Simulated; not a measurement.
# CaC: one candidate of a structure search, part 3 of 3

Aim: relax a trial structure of CaC and see where it ends.

DFT PBE, scalar-relativistic, plane waves, PAW. Earlier steps stand in the parts before.

## 6. The same system, input altered

Contents of input.yaml:

```yaml
crystal:
  lattice:
    - [4.2927424345, 0.0, 0.0]
    - [-2.1463712173, 3.7176240002, 0.0]
    - [0.0, 0.0, 3.7281053554]
  atoms:
    - { symbol: Ca, position: [0.3333333333, 0.6666666667, 0.25] }
    - { symbol: Ca, position: [0.6666666667, 0.3333333333, 0.75] }
    - { symbol: C, position: [0.0, 0.0, 0.25] }
    - { symbol: C, position: [0.0, 0.0, 0.75] }
basis:
  ecutwfc: 420
kpoints:
  mp_grid: { grid: [1, 1, 1] }
hamiltonian:
  xc: pbe
scf:
  occupations: { method: gaussian, width: 0.1 }
  max_iter: 50
output:
  forces: true
  eigenvalues: true
  stress: true
```

Started as:

```console
$ dft run input.yaml --threads 1 --pin off --max-ram 2048MiB --backend cpu --events-out ev --progress --plain --runs-dir out
```

The program printed, shortened:

```text
Warning: RAYON_NUM_THREADS=1 ignored (pool sized by the plan → 1); use --threads N
[...]
Pseudopotentials: kind: paw
Pseudopotential: Ca, paw, valence charge 10, recommended cutoff 420 eV (normal), Ca.paw
Pseudopotential: C, paw, valence charge 4, recommended cutoff 420 eV (normal), C.paw
Functional definition: PBE
[...]
Crystal: 4 atoms, lattice volume = 59.496 Å³
[...]
  atom   4  C      0.00000000     0.00000000     0.00000000
[...]
--- Stress (GPa, compression-positive) ---
       27.826440       0.000000      -0.000000
        0.000000      27.826440       0.000000
       -0.000000       0.000000     -26.192995
  P = ⅓ Tr σ = 9.8200 GPa (98.200 kbar)
--- Band table (eV) ---
  k-point 0: bands = ["-30.5890", "-30.3486", "-11.7938", "-11.7938", "-11.7472", "-11.3645", "-11.3645", "-11.1971", "-3.2703", "4.6488", "4.8211", "5.8335", "5.8335", "10.1965", "10.7581", "10.7581", "11.8647", "13.3874"]
```

It took 0.3 s on 1 thread of Intel Xeon 6975P-C (Granite Rapids), shared host; peak memory 0.28 GiB.

## 7. Checking the result

The run converged and reported no error. Convergence says nothing about whether the input makes sense.

In the input, kpoints.mp_grid.grid is [1, 1, 1]. One k-point can't sample the Brillouin zone of so small a cell.

To undo it: set kpoints.mp_grid.grid to [12, 12, 12].

| run | ending | energy change | pressure (GPa) | gap (eV) | force (eV/Å) | cycles | time |
| --- | --- | --- | --- | --- | --- | --- | --- |
| step 5 | converged | 0 | 0.0 | 0.00 | 0.00 | - | 27 s |
| altered | converged | -340.9 meV/atom | 9.8 | 0.56 | 0.00 | 7 | 0.3 s |

Changing the k-point mesh moves the energy by -340.9 meV/atom, and the pressure goes from 0.0 to 9.8 GPa and a gap of 0.56 eV opens on the mesh. Sampling errors of the energy have no fixed sign. A gap read on a mesh depends on which points the mesh holds, and a coarse mesh shifts the density too.

## 8. Outcome

The summary covers parts 1 to 3. Changes of volume or cell count from the first structure of part 1.

```
                              quantity                                                                       value
symmetry at the end (tolerance 0.05 Å)                                              space group P6_3/mmc (No. 194)
                     conventional cell  a = 4.293 Å, b = 4.293 Å, c = 3.728 Å, α = 90.00°, β = 90.00°, γ = 120.00°
                                volume                                                               14.87 Å³/atom
              energy over the elements                                                               +0.97 eV/atom
                       gap on the mesh                                                                none (metal)
```

The space group P6_3/mmc (No. 194) is kept, and the volume per atom shrinks by 33.1 % from the first guess. With a positive formation energy it can't be a ground state. No finished test with a distortion of lower symmetry is shown, so the end may be a saddle point. Other magnetic orders were not searched.
